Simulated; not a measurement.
# Cs4N: a trial structure relaxed, part 3 of 3

Where does this trial cell of Cs4N go when cell and atoms are let free?

DFT PBE, scalar-relativistic, plane waves, PAW. The steps go on from the part before.

## Step 5: Spin check on a coarse mesh

Input file input.yaml:

```yaml
crystal:
  lattice:
    - [-4.0230822964, 4.0230822964, 4.0230822964]
    - [4.0230822964, -4.0230822964, 4.0230822964]
    - [4.0230822964, 4.0230822964, -4.0230822964]
  atoms:
    - { symbol: Cs, position: [0.5, 0.5, 0.5] }
    - { symbol: Cs, position: [0.0, 0.0, 0.5] }
    - { symbol: Cs, position: [0.0, 0.5, 0.0] }
    - { symbol: Cs, position: [0.5, 0.0, 0.0] }
    - { symbol: "N", position: [0.0, 0.0, 0.0], spin: 1.0 }
basis:
  ecutwfc: 420
kpoints:
  mp_grid: { grid: [4, 4, 4] }
hamiltonian:
  xc: pbe
scf:
  occupations: { method: gaussian, width: 0.1 }
  lower_state_search: "off"
output:
  forces: true
  stress: true
  eigenvalues: true
  populations: true
magnetization:
  spin_polarized: true
```

Started as:

```sh
dft run input.yaml --threads 1 --pin off --max-ram 2560MiB --backend cpu --events-out ev --progress --plain --runs-dir out
```

The log of the run:

```text
[... 56 lines left out ...]
SCF 1 converged in 26 iterations: F = -23063.909114 eV  dr2 = 8.71e-10
SCF converged after 26 iterations
Magnetization: -0.3929 μB (20.3036 up, 20.6964 down)
Absolute magnetization: 2.4361 μB (∫|ρ↑−ρ↓|, with the PAW one-centre terms)
Spin contamination: 0.7900 ħ² per cell (⟨S²⟩ above its minimum at these occupations)
Per-site moments (μB) at R_I (Å): [(-0.05991327186862428, 1.4371877314566075), (-0.059913271868624135, 1.4371877314566075), (-0.05991327186862433, 1.4371877314566075), (-0.05991327186862387, 1.4371877314566075), (1.0044680557370462, 1.4371877314566075)]
Free energy (F): -23063.909114 eV
Harris-Foulkes:  -23063.909114 eV  (|F-HF|=8.51e-10)
Internal energy: -23063.884617 eV  (E = F + TS)
E sigma→0 (E₀):  -23063.896866 eV
Entropy (-TS):   -0.024497 eV (-4.899 meV/atom)
Fermi energy:    5.231574 eV
--- Per-component energies (eV) ---
  E_band       = -246.311462
  E_kinetic    = 691.227848
  E_local      = -1412.875455  (includes V_loc(G=0)·N_el)
  E_nonlocal   = 167.359243
  E_hartree    = 493.501297
  E_xc         = -754.509058
  E_vxc        = -578.501967  (∫ρ·V_xc dr)
  E_paw        = -20392.835015  (= ΣΔE_a)
  E_vpaw       = -100.524320  (= ΣTr[D̂ρ^β])
  E_aug_tail   = 0.000077  (compensation charges beyond the density's cutoff)
  E_ewald      = -1855.753554
  E_smearing   = -0.024497  (= −TS)
  E_closure    = 0.000000  (closes the sum)
  Σ components = -23063.909114   (vs F -23063.909114, Δ=0.00e0)
--- Forces (eV/Å), atoms counted from 1 ---
  atom   1  Cs     0.00000000    -0.00000000     0.00000000
  atom   2  Cs     0.00000000    -0.00000000    -0.00000000
  atom   3  Cs     0.00000000    -0.00000000     0.00000000
  atom   4  Cs     0.00000000    -0.00000000    -0.00000000
  atom   5  N     -0.00000000     0.00000000    -0.00000000
  max |Σ_I F_I| component: 1.97e-29 eV/Å
--- Stress (GPa, compression-positive) ---
       -0.048412      -0.000000      -0.000000
        0.000000      -0.048412      -0.000000
        0.000000       0.000000      -0.048412
  P = ⅓ Tr σ = -0.0484 GPa (-0.484 kbar)
--- Band table (eV; the first three rows and the last of 16) ---
  k-point 0 ↑: bands = ["-18.2788", "-18.0997", "-18.0997", "-18.0997", "-6.6942", "-5.5567", "-5.5567", "-5.5567", "-5.3844", "-5.3844", "-5.3844", "-4.5904", "-4.5904", "-4.5904", "-4.5067", "-4.5067", "-4.2220", "4.1030", "4.4543", "4.4543", "4.4543", "5.3305", "5.3305", "6.8622", "6.8622", "7.5372"]
  k-point 1 ↑: bands = ["-18.2526", "-18.1259", "-18.1006", "-18.1005", "-6.7627", "-5.5215", "-5.5202", "-5.4106", "-5.3215", "-5.2897", "-5.2424", "-4.7229", "-4.6770", "-4.6683", "-4.5944", "-4.5559", "-4.3226", "4.0778", "4.3010", "4.4095", "4.6517", "5.7005", "5.7097", "7.1159", "7.1746", "7.3434"]
  k-point 2 ↑: bands = ["-18.1893", "-18.1891", "-18.1014", "-18.1013", "-6.8229", "-5.5017", "-5.4811", "-5.2046", "-5.1560", "-5.0659", "-5.0284", "-4.9397", "-4.9171", "-4.8818", "-4.7651", "-4.4688", "-4.4594", "3.8473", "4.1637", "4.3762", "5.6235", "5.6856", "6.3654", "7.1204", "7.2442", "7.3611"]
  k-point 7 ↓: bands = ["-18.2259", "-18.2259", "-18.2259", "-18.0534", "-6.1007", "-5.8081", "-5.8081", "-5.3809", "-5.3809", "-5.3809", "-4.6621", "-4.6621", "-4.6621", "-4.5206", "-4.4332", "-4.4332", "-4.4332", "4.5191", "4.5191", "4.5191", "5.6103", "5.6103", "5.6103", "6.2803", "6.2803", "7.4612"]
--- Löwdin populations: 5 sites ---
  site symbol       q [e]    m [muB]
     0     Cs      8.4461    -0.2092
     1     Cs      8.4461    -0.2092
     2     Cs      8.4461    -0.2092
     3     Cs      8.4461    -0.2092
     4      N      6.1555     1.0779
  spilling = 0.025852 (of n_electrons = 41.000000)
```

Run time: 43 s. Hardware: 1 thread of Intel Xeon at 2.50GHz (Skylake/Cascade Lake), shared host; peak memory 0.54 GiB.

By site:

```tsv
atom	moment in the atom's sphere (μB)	Löwdin electrons
Cs1	-0.06	8.45
Cs2	-0.06	8.45
Cs3	-0.06	8.45
Cs4	-0.06	8.45
N5	1.00	6.16
```

The Löwdin counts miss 1.06 of the 41 electrons, which the atomic orbitals do not span, so they are no charges.

The same cell is solved with trial moments on N. The workflow keeps spin only above 0.25 μB on a site, so spin is kept from here on.

## Step 6: Full relaxation

The end of the coarse run is made exact in the group found at a tolerance of 0.06 Å and reduced to its primitive cell.

Edit input.yaml of step 5 so:

```diff
@@ -10,3 +10,3 @@
     - { symbol: Cs, position: [0.5, 0.0, 0.0] }
-    - { symbol: "N", position: [0.0, 0.0, 0.0], spin: 1.0 }
+    - { symbol: "N", position: [0.0, 0.0, 0.0], spin: 1.1 }
 basis:
@@ -14,3 +14,3 @@
 kpoints:
-  mp_grid: { grid: [4, 4, 4] }
+  mp_grid: { grid: [8, 8, 8] }
 hamiltonian:
@@ -19,3 +19,2 @@
   occupations: { method: gaussian, width: 0.1 }
-  lower_state_search: "off"
 output:
@@ -27 +26,6 @@
   spin_polarized: true
+relax:
+  adjacent_minimum: "off"
+  f_tol: 0.01
+  max_steps: 80
+  cell: { stress_tol: 0.05 }
```

Started as:

```sh
dft run input.yaml --threads 1 --pin off --max-ram 2560MiB --backend cpu --events-out ev --progress --plain --runs-dir out
```

The log of the run (excerpt; [...] marks lines left out):

```text
Warning: RAYON_NUM_THREADS=1 ignored (pool sized by the plan → 1); use --threads N
[...]
[... 4 set-up lines as earlier in the session ...]
[...]
Crystal: 5 atoms, lattice volume = 260.457 Å³
[...]
    - { symbol: Cs, position: [0.0, 0.0, 0.49999999999999994] }
    - { symbol: Cs, position: [0.0, 0.49999999999999994, 0.0] }
    - { symbol: Cs, position: [0.49999999999999994, 0.0, 0.0] }
    - { symbol: N, position: [0.0, 0.0, 0.0] }
--- Löwdin populations: 5 sites ---
  site symbol       q [e]    m [muB]
     0     Cs      8.4537    -0.1793
     1     Cs      8.4537    -0.1793
     2     Cs      8.4537    -0.1793
     3     Cs      8.4537    -0.1793
     4      N      6.1519     1.0981
  spilling = 0.025207 (of n_electrons = 41.000000)
```

It took 4 min on 1 thread of Intel Xeon at 2.50GHz (Skylake/Cascade Lake), shared host; peak memory 0.73 GiB.

Relaxation path:

```
step  E - E(step 1) (eV/cell)  largest force component (eV/Å)  pressure (GPa)  volume (Å³)
   1                   0.0000                          0.0000            0.01       260.46
   2                   0.0000                          0.0000            0.01       260.46
```

Step 1 is the start. Step 2 repeats the geometry before it on a plane-wave basis chosen anew for that cell, so its energy need not be comparable with the rows above.

Lengths and angles in the start's conventional setting:

|  | before | after | change |
| --- | --- | --- | --- |
| a (Å) | 8.046 | 8.046 | 0.0 % |
| b (Å) | 8.046 | 8.046 | 0.0 % |
| c (Å) | 8.046 | 8.046 | 0.0 % |
| volume (Å³/atom) | 52.09 | 52.09 | 0.0 % |
| shortest distance (Å) | 3.484 | 3.484 | 0.0 % |
| space group (0.01 Å) | Im-3m | Im-3m | same |

Forces and stress were held to the start's 48 operations: a distortion of lower symmetry was not tested.

Site by site:

```tsv
atom	moment in the atom's sphere (μB)	Löwdin electrons
Cs1	-0.05	8.45
Cs2	-0.05	8.45
Cs3	-0.05	8.45
Cs4	-0.05	8.45
N5	1.02	6.15
```

The Löwdin counts miss 1.03 of the 41 electrons, which the atomic orbitals do not span, so they are no charges.

## Step 7: Summary of results

What follows sums up all 3 parts. Changes of volume or cell count from the first structure of part 1.

```
                                                              quantity                                                                      value
                                symmetry at the end (tolerance 0.05 Å)                                                space group Im-3m (No. 229)
                                                     conventional cell  a = 8.046 Å, b = 8.046 Å, c = 8.046 Å, α = 90.00°, β = 90.00°, γ = 90.00°
                                                                volume                                                              52.09 Å³/atom
energy over the elements (uncorrected; H, N, O, F and Cl as molecules)                                                              +0.63 eV/atom
                                                       gap on the mesh                                                               none (metal)
                                                          total moment                                                              -0.20 μB/cell
```

The space group Im-3m (No. 229) is kept, and the volume per atom grows by 90.7 % from the first guess. With a positive formation energy it can't be a ground state. No finished test with a distortion of lower symmetry is shown, so the end may be a saddle point. Other magnetic orders were not searched.
